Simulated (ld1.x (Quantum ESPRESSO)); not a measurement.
**Cs, ultrasoft: a sweep of the radius of the local potential**

One potential is built and tested. Then the radius of the local potential is changed, to learn what it costs or gains.

The numbers are computed with ld1.x (Quantum ESPRESSO) 7.5 (PBEsol, scalar-relativistic, spin-unpolarised reference atom).

### Step 1. The atom and the settings

The settings as typed:

* element: caesium (Cs, Z = 55)
* type: ultrasoft
* frozen core: [Kr] 4d10
* valence charge: 9
* reference configuration: 5s2 5p6 5d0 6s0.5 6p0 (charge +0.5)
* partial waves: 5s (bound): rcut 2.25, rcutus 2.95 bohr; 6s (bound): rcut 2.25, rcutus 2.95 bohr; 5p (bound): rcut 3.25, rcutus 3.70 bohr; 6p (bound, empty): rcut 3.25, rcutus 3.70 bohr; 5d (bound, empty): rcut 4.30, rcutus 4.80 bohr; 5d channel at 2.5 Ry: rcut 4.30, rcutus 4.80 bohr
* local potential: all-electron potential smoothed inside 3.02 bohr (lloc = -2)
* core correction: Bessel-smoothed model core, default radius (core density twice the valence density)
* augmentation charge: PSQ, radius 1.60 bohr

The nodes and maxima of the atom's own shells, from an earlier all-electron run, set the scale for the radii.

All-electron outer shells of the reference configuration (PBEsol, scalar-relativistic, ld1.x):

```json
{"shell": "4p", "level (eV)": "-163.06", "outermost node (bohr)": "0.36", "outermost maximum (bohr)": "0.67"}
{"shell": "4d", "level (eV)": "-76.64", "outermost node (bohr)": "0.33", "outermost maximum (bohr)": "0.72"}
{"shell": "5s", "level (eV)": "-29.21", "outermost node (bohr)": "0.82", "outermost maximum (bohr)": "1.54"}
{"shell": "5p", "level (eV)": "-15.95", "outermost node (bohr)": "0.89", "outermost maximum (bohr)": "1.79"}
{"shell": "6s", "level (eV)": "-3.76", "outermost node (bohr)": "2.10", "outermost maximum (bohr)": "4.45"}
{"shell": "5d", "level (eV)": "-2.19", "outermost node (bohr)": "1.05", "outermost maximum (bohr)": "2.98"}
{"shell": "6p", "level (eV)": "-2.07", "outermost node (bohr)": "2.57", "outermost maximum (bohr)": "6.08"}
```

### Step 2. Generation of the first potential

The input, Cs.in:

```
 &input
   title='Cs', zed=55., rel=1, dft='PBESOL', iswitch=3,
   config='[Xe] 5d0 6s0.5 6p0',
   nld=3, rlderiv=5.20, eminld=-4.0, emaxld=5.0, deld=0.02
 /
 &inputp
   pseudotype=3, tm=.true., lloc=-2, rcloc=3.02,
   nlcc=.true., new_core_ps=.true.,
   which_augfun='PSQ', rmatch_augfun=1.60,
   file_pseudopw='Cs.UPF', file_wfcaegen='ae.wfc', file_wfcncgen='nc.wfc', file_beta='beta', file_chi='chi', file_wfcusgen='us.wfc'
 /
6
5S  1  0   2.00   0.00  2.25  2.95  0.0
6S  2  0   0.50   0.00  2.25  2.95  0.0
5P  2  1   6.00   0.00  3.25  3.70  0.0
6P  3  1   0.00   0.00  3.25  3.70  0.0
5D  3  2   0.00   0.00  4.30  4.80  0.0
5D  3  2   0.00   2.50  4.30  4.80  0.0
 &test
   configts(1)='5s2 5p6 5d0 6s0.5 6p0'
 /
```

On the command line:

```bash
$ ld1.x < Cs.in > Cs.out
```

What the program wrote to Cs.out (without the banner and most projector matrices):

```text
     Program LD1 v.7.5
     --------------------------- All-electron run ----------------------------

     Cs
     scalar relativistic calculation

     atomic number is 55.00
     dft =PBESOL   lsd =0 sic =0 latt =0  beta=0.20 tr2=1.0E-14
     Exchange-correlation= PBESOL
                           (   1   4  10   8   0   0   0)
     mesh =1251 r(mesh) = 101.25750 a.u. xmin = -7.00 dx = 0.01250
     1 Ry =  13.60569312 eV, c = 137.03599908

     n l     nl                  e(Ry)          e(Ha)          e(eV)
     1 0     1S 1( 2.00)     -2630.1818     -1315.0909    -35785.4466
     2 0     2S 1( 2.00)      -412.7446      -206.3723     -5615.6763
     2 1     2P 1( 6.00)      -370.3215      -185.1607     -5038.4804
     3 0     3S 1( 2.00)       -85.9337       -42.9669     -1169.1879
     3 1     3P 1( 6.00)       -72.2839       -36.1420      -983.4726
     4 0     4S 1( 2.00)       -16.3499        -8.1749      -222.4515
     4 1     4P 1( 6.00)       -11.9846        -5.9923      -163.0593
     3 2     3D 1(10.00)       -52.2373       -26.1187      -710.7253
     5 0     5S 1( 2.00)        -2.1471        -1.0736       -29.2131
     5 1     5P 1( 6.00)        -1.1725        -0.5862       -15.9523
     4 2     4D 1(10.00)        -5.6326        -2.8163       -76.6357
     5 2     5D 1( 0.00)        -0.1611        -0.0805        -2.1914
     6 0     6S 1( 0.50)        -0.2767        -0.1383        -3.7645
     6 1     6P 1( 0.00)        -0.1522        -0.0761        -2.0705

     final scf error:  2.8E-15 reached in  21 iterations

     Etot =  -15567.506433 Ry,   -7783.753216 Ha, -211806.715214 eV

     Ekin =   16401.424503 Ry,    8200.712252 Ha,  223152.748574 eV
     Encl =  -37669.750415 Ry,  -18834.875207 Ha, -512523.064162 eV
     Eh   =    6078.411516 Ry,    3039.205758 Ha,   82701.001759 eV
     Exc  =    -377.592037 Ry,    -188.796019 Ha,   -5137.401385 eV

     normalization and overlap integrals

     s(1S/1S) =  1.000000  <r> =   0.0261  <r2> =    0.0009  r(max) =   0.0169
     s(2S/2S) =  1.000000  <r> =   0.1122  <r2> =    0.0148  r(max) =   0.0947
     s(2P/2P) =  1.000000  <r> =   0.0982  <r2> =    0.0118  r(max) =   0.0765
     s(3S/3S) =  1.000000  <r> =   0.2992  <r2> =    0.1023  r(max) =   0.2739
     s(3P/3P) =  1.000000  <r> =   0.2971  <r2> =    0.1024  r(max) =   0.2672
     s(4S/4S) =  1.000000  <r> =   0.6949  <r2> =    0.5451  r(max) =   0.6409
     s(4P/4P) =  1.000000  <r> =   0.7397  <r2> =    0.6226  r(max) =   0.6738
     s(3D/3D) =  1.000000  <r> =   0.2736  <r2> =    0.0885  r(max) =   0.2215
     s(5S/5S) =  1.000000  <r> =   1.7388  <r2> =    3.4090  r(max) =   1.5375
     s(5P/5P) =  1.000000  <r> =   2.0791  <r2> =    4.9310  r(max) =   1.7863
     s(4D/4D) =  1.000000  <r> =   0.8370  <r2> =    0.8161  r(max) =   0.7172
     s(5D/5D) =  1.000000  <r> =   4.4731  <r2> =   24.8282  r(max) =   2.9822
     s(6S/6S) =  1.000000  <r> =   5.2142  <r2> =   30.8191  r(max) =   4.4489
     s(6P/6P) =  1.000000  <r> =   7.0596  <r2> =   56.4171  r(max) =   6.0810

     ------------------------ End of All-electron run ------------------------

     --------------------- Generating US pseudopotential ---------------------

      Generating local potential from pseudized AE potential:
      Matching radius rcloc =   3.0200
      Enforcing V''(0)=0 (lloc=-2)

      Local pseudo, rcloc= 3.058 Estimated cut-off energy=     3.41 Ry

      Computing core charge for nlcc:

       r > 1.26 : true rho core
      Core charge pseudized with two Bessel functions
      Integrated core pseudo-charge :  19.22
      Wfc-us  5S rcutus= 2.982  Estimated cut-off energy=     6.28 Ry
      Wfc-us  6S rcutus= 2.982  Estimated cut-off energy=    12.80 Ry
      Wfc-us  5P rcutus= 3.735  Estimated cut-off energy=     6.24 Ry
      Wfc-us  6P rcutus= 3.735  Estimated cut-off energy=    11.72 Ry
      Wfc-us  5D rcutus= 4.795  Estimated cut-off energy=     4.96 Ry
      Wfc-us  5D rcutus= 4.795  Estimated cut-off energy=     8.58 Ry

     Q pseudized with Bessel functions
     Expected ecutrho=     143.3993 due to l1=  2   l2=  2

     ------------------- End of pseudopotential generation -------------------

     [... the all-electron block is printed once more ...]


     Computing logarithmic derivative in   5.20144
     Computing logarithmic derivative in   5.20144
     Computing the partial wave expansion
     R is outside the sphere for l=    0 j= 0.00
     R is outside the sphere for l=    0 j= 0.00
     R is outside the sphere for l=    1 j= 0.00
     R is outside the sphere for l=    1 j= 0.00
     R is outside the sphere for l=    2 j= 0.00
     R is outside the sphere for l=    2 j= 0.00

     ---------------------- Testing the pseudopotential ----------------------

     Cs
     scalar relativistic calculation

     atomic number is 55.00   valence charge is  9.00
     dft =PBESOL   lsd =0 sic =0 latt =0  beta=0.20 tr2=1.0E-14
     mesh =1251 r(mesh) = 101.25750 xmin = -7.00 dx = 0.01250

     n l     nl             e AE (Ry)        e PS (Ry)    De AE-PS (Ry)
     1 0     5S   1( 2.00)       -2.14712       -2.14711       -0.00001
     2 1     5P   1( 6.00)       -1.17247       -1.17246       -0.00000
     3 2     5D   1( 0.00)       -0.16106       -0.16106       -0.00000
     2 0     6S   1( 0.50)       -0.27669       -0.27668       -0.00000
     3 1     6P   1( 0.00)       -0.15218       -0.15218       -0.00000

     eps = 7.2E-15  iter =  4

     Etot =  -15567.506433 Ry,   -7783.753216 Ha, -211806.715214 eV
     Etotps =   -86.463268 Ry,     -43.231634 Ha,   -1176.392696 eV

     Ekin =       6.881418 Ry,       3.440709 Ha,      93.626462 eV
     Encl =     -67.109451 Ry,     -33.554726 Ha,    -913.070603 eV
     Ehrt =      30.738427 Ry,      15.369214 Ha,     418.217611 eV
     Ecxc =     -53.978312 Ry,     -26.989156 Ha,    -734.412352 eV
     (Ecc =     -45.700623 Ry,     -22.850312 Ha,    -621.788658 eV)
     Epseu=      -2.995350 Ry,      -1.497675 Ha,     -40.753814 eV

     ---------------------- End of pseudopotential test ----------------------
```

Wall time 1.2 s (1 thread, shared host). (Generation and the later configuration tests together.)

Partial waves on a coarse radial grid (AE all-electron, PS pseudo):

```tsv
r (bohr)	6p AE	6p PS
0.240	0.0617	0.0321
0.480	-0.0836	0.1200
0.720	-0.0682	0.2408
0.960	0.0400	0.3632
1.200	0.1296	0.4567
1.440	0.1721	0.4988
1.680	0.1727	0.4808
1.920	0.1438	0.4084
2.160	0.0971	0.2989
2.400	0.0413	0.1745
2.640	-0.0176	0.0556
2.880	-0.0757	-0.0445
3.120	-0.1306	-0.1216
3.360	-0.1810	-0.1799
3.600	-0.2264	-0.2264
3.840	-0.2665	-0.2665
4.080	-0.3014	-0.3014
4.320	-0.3313	-0.3313
4.560	-0.3565	-0.3565
4.800	-0.3771	-0.3771
5.040	-0.3936	-0.3936
5.280	-0.4061	-0.4061
5.520	-0.4148	-0.4148
5.760	-0.4201	-0.4201
6.000	-0.4223	-0.4223
6.240	-0.4216	-0.4216
```

### Step 3. Testing the new file in other configurations

The input, Cs.test.in:

```
 &input
   title='Cs', zed=55., rel=1, dft='PBESOL', iswitch=2,
   config='[Xe] 5d0 6s0.5 6p0'
 /
 &test
   file_pseudo='Cs.UPF', nconf=8,
   configts(1)='5s2 5p6 5d0 6s0.5 6p0',
   configts(2)='5s2 5p6 5d0 6s1 6p0',
   configts(3)='5s2 5p6 5d0 6s0 6p0',
   configts(4)='5s2 5p6 5d0 6s0 6p1',
   configts(5)='5s1 5p6 5d0 6s1 6p0',
   configts(6)='5s2 5p6 5d0.5 6s0.5 6p0',
   configts(7)='5s2 5p5 5d0 6s1 6p0',
   configts(8)='5s2 5p6 5d1 6s0 6p0'
 /
```

On the command line:

```bash
$ ld1.x < Cs.test.in > Cs.test.out
```

Cs.test.out, the pseudopotential blocks:

```text
     ---------------------- Testing the pseudopotential ----------------------

     Cs
     scalar relativistic calculation

     atomic number is 55.00   valence charge is  9.00
     dft =PBESOL   lsd =0 sic =0 latt =0  beta=0.20 tr2=1.0E-14
     mesh =1251 r(mesh) = 101.25750 xmin = -7.00 dx = 0.01250

     n l     nl             e AE (Ry)        e PS (Ry)    De AE-PS (Ry)
     1 0     5S   1( 2.00)       -2.14712       -2.14711       -0.00001
     2 1     5P   1( 6.00)       -1.17247       -1.17246       -0.00000
     3 2     5D   1( 0.00)       -0.16106       -0.16106       -0.00000
     2 0     6S   1( 0.50)       -0.27669       -0.27668       -0.00000
     3 1     6P   1( 0.00)       -0.15218       -0.15218       -0.00000

     eps = 2.1E-16  iter =  4

     Etot =  -15567.506433 Ry,   -7783.753216 Ha, -211806.715214 eV
     Etotps =   -86.463269 Ry,     -43.231635 Ha,   -1176.392707 eV

     Ekin =       6.881418 Ry,       3.440709 Ha,      93.626459 eV
     Encl =     -67.109452 Ry,     -33.554726 Ha,    -913.070607 eV
     Ehrt =      30.738428 Ry,      15.369214 Ha,     418.217615 eV
     Ecxc =     -53.978312 Ry,     -26.989156 Ha,    -734.412353 eV
     (Ecc =     -45.700623 Ry,     -22.850312 Ha,    -621.788658 eV)
     Epseu=      -2.995351 Ry,      -1.497675 Ha,     -40.753820 eV

     ---------------------- End of pseudopotential test ----------------------

     ---------------------- Testing the pseudopotential ----------------------

     Cs
     [...]
     n l     nl             e AE (Ry)        e PS (Ry)    De AE-PS (Ry)
     1 0     5S   1( 2.00)       -1.96889       -1.96862       -0.00027
     2 1     5P   1( 6.00)       -0.99555       -0.99556        0.00001
     3 2     5D   1( 0.00)       -0.02761       -0.02732       -0.00029
     2 0     6S   1( 1.00)       -0.15313       -0.15313       -0.00000
     3 1     6P   1( 0.00)       -0.05341       -0.05342        0.00000

     eps = 4.5E-16  iter =  8

     Etot =  -15567.613527 Ry,   -7783.806764 Ha, -211808.172310 eV
     Etotps =   -86.570368 Ry,     -43.285184 Ha,   -1177.849855 eV
     dEtot_ae =      -0.107095 Ry
     dEtot_ps =      -0.107098 Ry,   Delta E=       0.000004 Ry

     [...]
     ---------------------- End of pseudopotential test ----------------------

     ---------------------- Testing the pseudopotential ----------------------

     Cs
     [...]
     n l     nl             e AE (Ry)        e PS (Ry)    De AE-PS (Ry)
     1 0     5S   1( 2.00)       -2.35063       -2.35128        0.00065
     2 1     5P   1( 6.00)       -1.37329       -1.37330        0.00002
     3 2     5D   1( 0.00)       -0.31799       -0.31788       -0.00011
     2 0     6S   1( 0.00)       -0.40595       -0.40597        0.00002
     3 1     6P   1( 0.00)       -0.24541       -0.24545        0.00004

     eps = 6.6E-15  iter = 10

     Etot =  -15567.334831 Ry,   -7783.667416 Ha, -211804.380460 eV
     Etotps =   -86.291657 Ry,     -43.145828 Ha,   -1174.057798 eV
     dEtot_ae =       0.171601 Ry
     dEtot_ps =       0.171613 Ry,   Delta E=      -0.000011 Ry

     [...]
     ---------------------- End of pseudopotential test ----------------------

     ---------------------- Testing the pseudopotential ----------------------

     Cs
     [...]
     n l     nl             e AE (Ry)        e PS (Ry)    De AE-PS (Ry)
     1 0     5S   1( 2.00)       -2.06360       -2.06360       -0.00001
     2 1     5P   1( 6.00)       -1.08776       -1.08774       -0.00002
     3 2     5D   1( 0.00)       -0.07929       -0.07927       -0.00002
     2 0     6S   1( 0.00)       -0.19454       -0.19455        0.00001
     3 1     6P   1( 1.00)       -0.09398       -0.09398        0.00000

     eps = 9.0E-15  iter = 13

     Etot =  -15567.514152 Ry,   -7783.757076 Ha, -211806.820239 eV
     Etotps =   -86.471003 Ry,     -43.235501 Ha,   -1176.497930 eV
     dEtot_ae =      -0.007719 Ry
     dEtot_ps =      -0.007734 Ry,   Delta E=       0.000015 Ry

     [...]
     ---------------------- End of pseudopotential test ----------------------
```

4 tests gave no usable energy difference (5s1 5p6 5d0 6s1 6p0; 5s2 5p6 5d0.5 6s0.5 6p0; 5s2 5p5 5d0 6s1 6p0; 5s2 5p6 5d1 6s0 6p0); the test run stopped with "negative rho".

Excitation and ionisation energies from 5s2 5p6 5d0 6s0.5 6p0, with the error of the potential.

| valence configuration | charge | ΔE all-electron (eV) | error AE − PS (meV) |
| --- | --- | --- | --- |
| 5s2 5p6 5d0 6s1 6p0 | 0 | -1.457 | +0.1 |
| 5s2 5p6 5d0 6s0 6p0 | +1 | 2.335 | -0.1 |
| 5s2 5p6 5d0 6s0 6p1 | 0 | -0.105 | +0.2 |

[end of part 1 of 2]
